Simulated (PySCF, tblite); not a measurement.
# C5H9BrOSi: geometry, infrared bands and NMR shifts

Aim: predict the infrared bands and NMR shifts of C5H9BrOSi (`C=C(Br)[C@H]1C[Si@H](O)C1`).

Computed with tblite 0.8.0 and PySCF 2.14.0, with density-fitted response routines of our own, on a single molecule in the gas phase. Atoms count from 0, in the outputs and in this text.

## 1. The molecule as given

17 atoms, charge 0, multiplicity 1; geometry from: force field or distance geometry start.

Bonds of the start (Å): C0–C1 1.35, C1–Br2 1.93, C1–C3 1.48, C3–C4 1.51, C4–Si5 1.86, Si5–O6 1.70, Si5–C7 1.90, C7–C3 1.52, C0–H8 1.10, C0–H9 1.06, C3–H10 1.10, C4–H11 1.11, C4–H12 1.09, Si5–H13 1.44, O6–H14 0.99, C7–H15 1.11, C7–H16 1.09.

## 2. Geometry optimisation with GFN2-xTB

The job: settings as JSON, then the geometry in Å.

```
{"job": {"kind": "relax", "xc": "GFN2-xTB", "basis": "xTB"}, "charge": 0, "multiplicity": 1}
C      2.666700     0.576700     0.042300
C      1.665900    -0.305100     0.272200
Br     2.065300    -2.089400     0.893800
C      0.257000     0.084500     0.066800
C     -0.649300    -1.013800    -0.449600
Si    -2.050800     0.005400     0.220400
O     -2.241300     1.551400    -0.472800
C     -0.532600    -0.035500     1.363000
H      2.314400     1.564700    -0.301800
H      3.692900     0.340900     0.184000
H      0.115300     1.014100    -0.501000
H     -0.452700    -1.978300     0.065600
H     -0.644500    -1.160100    -1.529200
H     -3.204700    -0.683700     0.724200
H     -1.967800     2.253800     0.175700
H     -0.558300     0.875700     1.995500
H     -0.482400    -0.989200     1.890400
```

Run with:

```
> OMP_NUM_THREADS=1 python probes_run.py task.json out
```

The driver reads the jobs from task.json and runs them one after another.

Log:

```text
step      E/eV     max force
  0    -683.26952    3.900
  1    -683.72740    2.067
  2    -683.98605    1.620
  3    -684.23739    1.437
  4    -684.33248    0.782
  5    -684.39395    0.641
  6    -684.43796    0.584
  7    -684.48482    0.512
  8    -684.51818    0.441
  9    -684.54197    0.394
 10    -684.56137    0.436
 11    -684.58399    0.426
 12    -684.60540    0.476
 13    -684.62132    0.340
 14    -684.63191    0.225
 15    -684.64113    0.249
 16    -684.65196    0.330
 17    -684.66490    0.392
 18    -684.67926    0.293
 19    -684.69375    0.277
 20    -684.70714    0.255
 21    -684.71926    0.307
 22    -684.73179    0.280
 23    -684.74421    0.357
 24    -684.75429    0.476
 25    -684.75817    0.932
 26    -684.77590    0.254
 27    -684.78859    0.214
 28    -684.81764    0.311
 29    -684.83185    0.492
 30    -684.84438    0.232
 31    -684.85183    0.226
 32    -684.85978    0.223
 33    -684.86563    0.200
 34    -684.87289    0.188
 35    -684.87800    0.188
 36    -684.88337    0.186
 37    -684.88829    0.175
 38    -684.89380    0.155
 39    -684.89891    0.160
 40    -684.90372    0.173
 41    -684.90729    0.145
 42    -684.91021    0.103
 43    -684.91232    0.131
 44    -684.91481    0.134
 45    -684.91732    0.138
 46    -684.91984    0.105
 47    -684.92178    0.114
 48    -684.92327    0.096
 49    -684.92451    0.095
 50    -684.92589    0.102
 51    -684.92713    0.077
 52    -684.92787    0.055
 53    -684.92848    0.062
 54    -684.92914    0.077
 55    -684.92996    0.071
 56    -684.93094    0.091
 57    -684.93196    0.076
 58    -684.93318    0.098
 59    -684.93442    0.104
 60    -684.93539    0.070
 61    -684.93599    0.059
 62    -684.93642    0.048
 63    -684.93684    0.059
 64    -684.93732    0.066
 65    -684.93782    0.079
 66    -684.93842    0.059
 67    -684.93947    0.092
 68    -684.94079    0.106
 69    -684.94279    0.115
 70    -684.94484    0.093
 71    -684.94634    0.072
 72    -684.94727    0.055
 73    -684.94800    0.063
 74    -684.94899    0.083
 75    -684.94926    0.182
 76    -684.95151    0.082
 77    -684.95306    0.133
 78    -684.95481    0.158
 79    -684.95572    0.129
 80    -684.95631    0.074
 81    -684.95746    0.119
 82    -684.95847    0.154
 83    -684.96019    0.184
 84    -684.96194    0.107
 85    -684.96350    0.111
 86    -684.96435    0.115
 87    -684.96528    0.089
 88    -684.96611    0.109
 89    -684.96728    0.127
 90    -684.96853    0.101
 91    -684.96999    0.123
 92    -684.97156    0.161
 93    -684.97279    0.114
 94    -684.97482    0.086
 95    -684.97646    0.093
 96    -684.97803    0.108
 97    -684.97885    0.083
 98    -684.97980    0.074
 99    -684.98071    0.070
100    -684.98177    0.090
101    -684.98264    0.084
102    -684.98325    0.058
103    -684.98371    0.050
104    -684.98416    0.072
105    -684.98461    0.057
106    -684.98497    0.046
107    -684.98521    0.035
108    -684.98542    0.035
109    -684.98559    0.031
110    -684.98569    0.030
111    -684.98577    0.023
112    -684.98586    0.022
113    -684.98595    0.028
114    -684.98603    0.021
115    -684.98610    0.025
116    -684.98615    0.018
117    -684.98620    0.015
118    -684.98625    0.024
119    -684.98632    0.029
120    -684.98638    0.032
121    -684.98643    0.020
122    -684.98647    0.021
123    -684.98651    0.018
124    -684.98656    0.019
125    -684.98661    0.022
126    -684.98666    0.018
127    -684.98671    0.019
128    -684.98676    0.025
129    -684.98683    0.033
130    -684.98690    0.035
131    -684.98698    0.024
132    -684.98705    0.019
133    -684.98712    0.019
134    -684.98720    0.026
135    -684.98729    0.031
136    -684.98737    0.026
137    -684.98744    0.020
138    -684.98750    0.017
139    -684.98757    0.019
140    -684.98765    0.025
141    -684.98773    0.024
142    -684.98778    0.014
143    -684.98780    0.012
144    -684.98781    0.011
145    -684.98782    0.010
146    -684.98783    0.009
```

Hardware: 1 thread of Arm Neoverse N1, shared host.

Along the way: (not every step is listed)

```csv
step,energy from step 0 (eV),largest force (eV/Å)
0,0.0000,3.9000
1,-0.4579,2.0675
2,-0.7165,1.6205
3,-0.9679,1.4369
4,-1.0630,0.7816
5,-1.1244,0.6407
6,-1.1684,0.5840
7,-1.2153,0.5118
8,-1.2487,0.4409
21,-1.4497,0.3067
34,-1.6034,0.1884
47,-1.6523,0.1141
60,-1.6659,0.0705
73,-1.6785,0.0632
86,-1.6948,0.1145
99,-1.7112,0.0700
112,-1.7163,0.0220
125,-1.7171,0.0221
138,-1.7180,0.0175
141,-1.7182,0.0243
142,-1.7183,0.0136
143,-1.7183,0.0118
144,-1.7183,0.0112
145,-1.7183,0.0096
146,-1.7183,0.0090
```

Close pairs (by a distance rule), those that changed most:

```csv
bond,before (Å),after (Å),change (Å)
Si5–O6,1.705,1.626,-0.079
C4–Si5,1.858,1.915,+0.057
O6–H14,0.994,0.954,-0.041
C3–C4,1.515,1.550,+0.035
C0–C1,1.354,1.321,-0.033
C3–C7,1.522,1.550,+0.027
C0–H8,1.104,1.077,-0.027
C4–H11,1.111,1.088,-0.023
```

The end geometry stands in the next job.

## 3. Vibrational analysis with GFN2-xTB

The job: settings as JSON, then the geometry in Å.

```
{"job": {"kind": "ir", "xc": "GFN2-xTB", "basis": "xTB"}, "charge": 0, "multiplicity": 1}
C      2.867762    -0.216811     0.270111
C      1.581142    -0.471313     0.427694
Br     1.059799    -2.157542     1.173974
C      0.452887     0.430202     0.076206
C     -0.554763    -0.239517    -0.892350
Si    -1.865714    -0.379769     0.496998
O     -3.329192     0.286035     0.251610
C     -0.488072     0.697994     1.278005
H      3.196156     0.721366    -0.144998
H      3.633988    -0.920615     0.543800
H      0.883416     1.347956    -0.333091
H     -0.173238    -1.154393    -1.340263
H     -0.820278     0.427485    -1.711903
H     -2.222862    -1.663343     1.063658
H     -3.439068     1.158413    -0.118097
H     -0.724202     1.757927     1.367191
H     -0.064758     0.387956     2.231007
```

Log:

```text
mode    cm-1     km/mol
  1      57.8      0.00
  2      60.4      0.09
  3     139.1      0.57
  4     149.2      4.02
  5     222.8      8.91
  6     241.5      4.48
  7     290.9    143.49
  8     307.4      0.12
  9     400.5      4.20
 10     484.3      4.20
 11     524.3     40.65
 12     553.1     29.75
 13     589.3     12.78
 14     663.9      0.52
 15     667.6     11.34
 16     689.0     38.91
 17     704.3     66.09
 18     754.6    128.78
 19     780.0    141.43
 20     815.6    158.55
 21     871.6     24.79
 22     884.3     28.07
 23     924.0    319.89
 24    1014.8      2.08
 25    1017.7     21.85
 26    1059.0      6.48
 27    1073.8      0.68
 28    1173.1      1.83
 29    1199.5     44.48
 30    1210.3     10.92
 31    1234.5      1.26
 32    1285.4      0.41
 33    1401.5      1.77
 34    1477.7     18.38
 35    1484.1      2.47
 36    1686.3     60.75
 37    2398.8    217.87
 38    2943.1     26.72
 39    2987.5      6.15
 40    2992.2    105.01
 41    3013.7     29.80
 42    3015.3     26.49
 43    3103.4      2.44
 44    3138.3     23.62
 45    3660.1     14.84
```

Which atoms move in the most intense modes:

```csv
cm⁻¹,km/mol,atoms
291,143.5,"H14 70 %, O6 21 %"
704,66.1,"Si5 18 %, C7 16 %, C4 16 %, H8 15 %"
755,128.8,"H13 16 %, C7 12 %, C4 12 %, H15 10 %"
780,141.4,"H14 23 %, C4 19 %, C7 18 %, O6 16 %"
816,158.6,"H14 44 %, C4 12 %, C7 12 %, Si5 10 %"
924,319.9,"Si5 40 %, O6 35 %"
2399,217.9,H13 97 %
2992,105.0,"H12 45 %, H15 37 %"
```

## 4. NMR shieldings: PBE0/pcSseg-1

Same as in step 3 but for these lines:

```diff
@@ -1,2 +1,2 @@
-{"job": {"kind": "ir", "xc": "GFN2-xTB", "basis": "xTB"}, "charge": 0, "multiplicity": 1}
+{"job": {"kind": "nmr", "xc": "PBE0", "basis": "pcSseg-1"}, "charge": 0, "multiplicity": 1}
 C      2.867762    -0.216811     0.270111
```

Level: GIAO PBE0/pcSseg-1 NMR shielding, non-relativistic, gas phase.

Log:

```text
coarse grid: 67072 points
cycle   1  E = -3133.6402695794  dE = -1.332e-01  |g| = 1.043e+00  |ddm| = 3.972e+00
cycle   2  E = -3133.5293104269  dE =  1.110e-01  |g| = 1.166e+00  |ddm| = 1.507e+00
cycle   3  E = -3133.7604807164  dE = -2.312e-01  |g| = 2.525e-01  |ddm| = 1.129e+00
cycle   4  E = -3133.7705913398  dE = -1.011e-02  |g| = 8.098e-02  |ddm| = 2.402e-01
cycle   5  E = -3133.7719738421  dE = -1.383e-03  |g| = 2.482e-02  |ddm| = 9.931e-02
cycle   6  E = -3133.7721169604  dE = -1.431e-04  |g| = 7.954e-03  |ddm| = 2.826e-02
cycle   7  E = -3133.7721314752  dE = -1.451e-05  |g| = 1.537e-03  |ddm| = 7.223e-03
cycle   8  E = -3133.7721320312  dE = -5.560e-07  |g| = 3.553e-04  |ddm| = 1.941e-03
final grid: 140600 points
cycle   9  E = -3133.7721627037  dE = -6.196e-08  |g| = 4.230e-04  |ddm| = 2.629e-03
cycle  10  E = -3133.7721626776  dE =  2.612e-08  |g| = 5.423e-04  |ddm| = 8.667e-04
cycle  11  E = -3133.7721627442  dE = -6.665e-08  |g| = 6.654e-05  |ddm| = 4.642e-04
cycle  12  E = -3133.7721627453  dE = -1.080e-09  |g| = 1.485e-05  |ddm| = 7.026e-05
cycle  13  E = -3133.7721627454  dE = -5.866e-11  |g| = 4.081e-06  |ddm| = 1.907e-05
converged SCF energy = -3133.7721627454

GIAO shielding tensors (ppm)
atom      isotropic    diamagn.    paramagn.     s11        s22        s33       span
  0 C       67.429     250.539    -183.111    -31.741     95.489    138.538    170.280
  1 C       20.928     257.005    -236.077    -89.858     61.203     91.441    181.299
  2 Br    2105.856    3123.536   -1017.680   1692.844   1788.363   2836.361   1143.517
  3 C      146.615     246.934    -100.320    133.539    138.676    167.630     34.091
  4 C      153.396     254.320    -100.924    118.130    158.154    183.904     65.774
  5 Si     348.966     877.030    -528.064    307.548    323.562    415.787    108.239
  6 O      282.367     384.376    -102.010    270.770    286.247    290.082     19.312
  7 C      153.586     255.357    -101.771    118.506    158.237    184.014     65.508
  8 H       26.065      31.093      -5.028     22.738     24.166     31.292      8.554
  9 H       26.339      29.344      -3.005     22.974     23.047     32.994     10.020
 10 H       28.591      34.126      -5.535     24.651     27.287     33.834      9.184
 11 H       29.851      31.238      -1.387     25.008     29.503     35.043     10.035
 12 H       29.815      32.279      -2.464     26.259     27.613     35.574      9.315
 13 H       26.374      28.128      -1.754     20.923     28.036     30.162      9.240
 14 H       30.032      31.122      -1.091     22.094     25.817     42.184     20.091
 15 H       29.820      31.883      -2.063     26.258     27.609     35.593      9.335
 16 H       29.846      31.027      -1.181     25.002     29.485     35.051     10.049
```

It took 97 s on 1 thread of Arm Neoverse N1, shared host; peak memory 1 GiB.

The references, computed at this level on geometries of the same kind, shield at (ppm): ¹H TMS 31.72, ¹³C TMS 186.9, ²⁹Si TMS 349.2, ¹⁷O H2O 336.1, ⁷⁹Br HBr 2622. Their shielding less the atom's gives the shift. The references are single molecules in the gas phase, so shifts against H2O, NH3, PH3, H3PO4 or CFCl3 are not on the usual liquid scales and can be off by tens of ppm. Atoms listed in one row are averaged.

```csv
atoms,environment,σ (ppm),δ (ppm),δ scaled to CDCl3
C1,fully substituted alkene carbon,20.9,166.0,145.2
C0,terminal =CH2 carbon,67.4,119.5,114.7
C3,allylic sp3 CH,146.6,40.3,37.4
"C4, C7",sp3 CH2 bonded to Si,153.5,33.4,30.7
H8,hydrogen on a terminal =CH2 carbon,26.07,5.65,5.43
H9,hydrogen on a terminal =CH2 carbon,26.34,5.38,5.18
H13,"hydrogen on a silicon bonded to 2 C, O, in a 4-membered ring",26.37,5.34,–
H10,hydrogen on an allylic sp3 CH,28.59,3.13,3.05
"H12, H15",hydrogen on an sp3 CH2 bonded to Si,29.82,1.90,1.90
"H11, H16",hydrogen on an sp3 CH2 bonded to Si,29.85,1.87,1.87
H14,hydrogen on an oxygen bonded to Si,30.03,1.69,–
Br2,bromine bonded to C,2106,516,–
Si5,"silicon bonded to 2 C, O, H, in a 4-membered ring",349.0,0.2,–
O6,"oxygen bonded to Si, H",282.4,53.7,–
```

The scaled column applies a straight-line fit of computed shieldings to shifts measured in CDCl3, with any fitted terms for Cl, Br or S neighbours (root-mean-square error 0.16 ppm for H, 1.9 ppm for C).

Charges from the same density, by scheme (e):

```csv
atoms,Mulliken,IAO,Hirshfeld,ESP fit
C0,-0.01,-0.34,-0.12,-0.34
C1,-0.24,-0.03,0.02,-0.18
Br2,-0.11,-0.02,0.02,-0.05
C3,-0.23,-0.10,-0.03,0.48
"C4, C7",-0.46,-0.58,-0.18,-0.68
Si5,0.95,1.12,0.41,0.82
O6,-0.54,-0.77,-0.31,-0.72
```

Mayer bond orders: C0–C1 1.96, C1–Br2 1.02, C1–C3 0.95, C3–C4 0.95, C4–Si5 0.87, Si5–O6 1.08, Si5–C7 0.88, C7–C3 0.95.

Ring of atoms C3, C4, Si5, C7: NICS(0) 0.6, NICS(1) -1.7, NICS(1)zz -2.9 ppm (means of both faces).

The two faces differ (NICS(1)zz 3.0 and -8.9 ppm).

Orbitals, density, ELF and potential are computed afterwards from the orbital file.

Frontier orbitals at PBE0/pcSseg-1, with the share of their density that lies nearest to each atom:

```csv
orbital,energy (eV),lies on
HOMO,-7.19,Br2 33 %; C0 28 %; C1 17 %
LUMO,-0.01,"C0, C1 about 31 % each; H8, H9 about 9 % each"
```

ELF in a plane through or near 11 of the atoms.

Values, 10 rows by 14 columns:
```
0.00 0.00 0.00 0.00 0.00 0.00 0.00 0.00 0.00 0.00 0.00 0.00 0.00 0.00
0.00 0.00 0.00 0.00 0.00 0.00 0.00 0.00 0.00 0.00 0.00 0.00 0.00 0.00
0.00 0.00 0.00 0.01 0.00 0.02 0.64 0.03 0.00 0.00 0.00 0.00 0.00 0.00
0.00 0.00 0.08 0.99 0.81 0.34 1.00 0.39 0.01 0.00 0.38 0.75 0.00 0.00
0.00 0.00 0.05 0.86 0.74 0.16 0.22 0.50 0.09 0.17 0.74 0.85 0.03 0.00
0.00 0.00 0.97 0.99 0.63 0.72 0.71 0.23 0.10 0.41 0.74 0.87 0.25 0.00
0.00 0.00 0.91 0.83 0.08 0.77 0.55 0.05 0.34 0.43 0.15 0.32 0.03 0.00
0.00 0.00 0.00 0.04 0.84 0.53 0.36 0.59 0.88 1.00 0.95 0.00 0.00 0.00
0.00 0.00 0.00 0.02 0.63 0.71 0.58 0.23 0.05 0.82 0.22 0.00 0.00 0.00
0.00 0.00 0.00 0.00 0.01 0.04 0.02 0.00 0.00 0.00 0.00 0.00 0.00 0.00
```
The map spans 12.6 Å across and 9.6 Å up, centred on the molecule. Atoms in the plane (x, y in Å): C0 (-2.9, 0.1), C1 (-1.6, -0.3), Br2 (-1.3, -2.2), C3 (-0.4, 0.5), Si5 (1.8, -0.6), O6 (3.3, -0.1), H8 (-3.1, 1.1), H9 (-3.7, -0.6), H10 (-0.7, 1.6), H13 (2.0, -2.1), H14 (3.5, 0.9).

On the surface of density 0.002 e/bohr³ the electrostatic potential runs from -1.34 V near O6 to 2.13 V near H14.

## 5. Results

```
                                                               quantity                                         value
                              strongest single infrared mode (GFN2-xTB)                          924 cm⁻¹, 320 km/mol
                                           zero-point energy (GFN2-xTB)                                 79.1 kcal/mol
¹³C shifts against TMS (PBE0/pcSseg-1, means over atoms taken as alike)                  166.0, 119.5, 40.3, 33.4 ppm
 ¹H shifts against TMS (PBE0/pcSseg-1, means over atoms taken as alike)  5.65, 5.38, 5.34, 3.13, 1.90, 1.87, 1.69 ppm
                                ⁷⁹Br shifts against HBr (PBE0/pcSseg-1)                                       516 ppm
                                ²⁹Si shifts against TMS (PBE0/pcSseg-1)                                       0.2 ppm
                                 ¹⁷O shifts against H2O (PBE0/pcSseg-1)                                      53.7 ppm
                                  surface potential, least and greatest                            -1.34 V and 2.13 V
```

In words: Relaxing lowered the energy by 1.718 eV in 146 steps; the close pair that moved most is Si5–O6, from 1.705 to 1.626 Å. All 45 modes are real, so the xTB geometry is a minimum. The strongest single mode, at 924 cm⁻¹, moves mainly Si5 and O6. GFN2-xTB is a fitted tight-binding method: band positions and strengths are rough. Its intensities can rank the bands wrongly. C1 stands next to heavy halogen, whose spin-orbit shielding this run leaves out, so the computed shift lies too far downfield, most of all for carbon beside Br or I. At PBE0/pcSseg-1: The widest tensor belongs to Br2: span 1144 ppm, with a paramagnetic part of -1018 ppm. Spin-orbit coupling is left out, which matters for shieldings and couplings at and beside the heavy atoms.
